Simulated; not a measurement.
# C2H3F2Ga: the cost of one run

Computed with an electronic-structure code, Gaussian basis. Level: the settings change from run to run.

## 1. The geometry

The geometry comes from an earlier relaxation with PBE0-D4 in a triple-zeta def2 set; it is a stationary point, not always the lowest conformer.

SMILES `C=[CH][Ga]([F])[F]`, 8 atoms, charge 0, spin multiplicity 1.

Atoms are counted from 1 here; the program's logs count them from 0.

Bond lengths: C1–C2 1.330 Å, C1–H6 1.086 Å, C1–H7 1.087 Å, C2–Ga3 1.920 Å, C2–H8 1.086 Å, Ga3–F4 1.744 Å, Ga3–F5 1.747 Å. Angles: C2–C1–H6 122.3°, C2–C1–H7 121.6°, H6–C1–H7 116.1°, C1–C2–Ga3 120.4°, C1–C2–H8 119.9°, Ga3–C2–H8 119.7°, C2–Ga3–F4 126.3°, C2–Ga3–F5 121.7°, F4–Ga3–F5 111.9°.

## 2. PBE0-DH/cc-pVTZ

This run has multiplicity 3.

in.yaml reads:

```yaml
crystal:
  periodic: [false, false, false]
  atoms:
    - {symbol: C, position_ang: [0.334430, -0.351908, 1.342780]}
    - {symbol: C, position_ang: [-0.131166, -0.697663, 0.145466]}
    - {symbol: Ga, position_ang: [-0.246357, 0.601600, -1.263515]}
    - {symbol: F, position_ang: [-0.824440, 0.319393, -2.884278]}
    - {symbol: F, position_ang: [0.245131, 2.261308, -1.025558]}
    - {symbol: H, position_ang: [0.661464, 0.658602, 1.568443]}
    - {symbol: H, position_ang: [0.408770, -1.071288, 2.154626]}
    - {symbol: H, position_ang: [-0.447842, -1.720045, -0.037975]}
basis:
  gaussian: {orbitals: cc-pVTZ}
magnetization: {spin_polarized: true, initial_magnetization: 2}
hamiltonian: {xc: {name: PBE0-DH}}
```

Started as:

```sh
$ dft run in.yaml --threads 4 --pin off --events-out ev --progress --plain --max-ram 10444MiB
```

Q: Estimate wall time and peak memory on 4 threads of Arm Neoverse V2, shared host.

About 10 s, with a peak of 0.78 GiB.
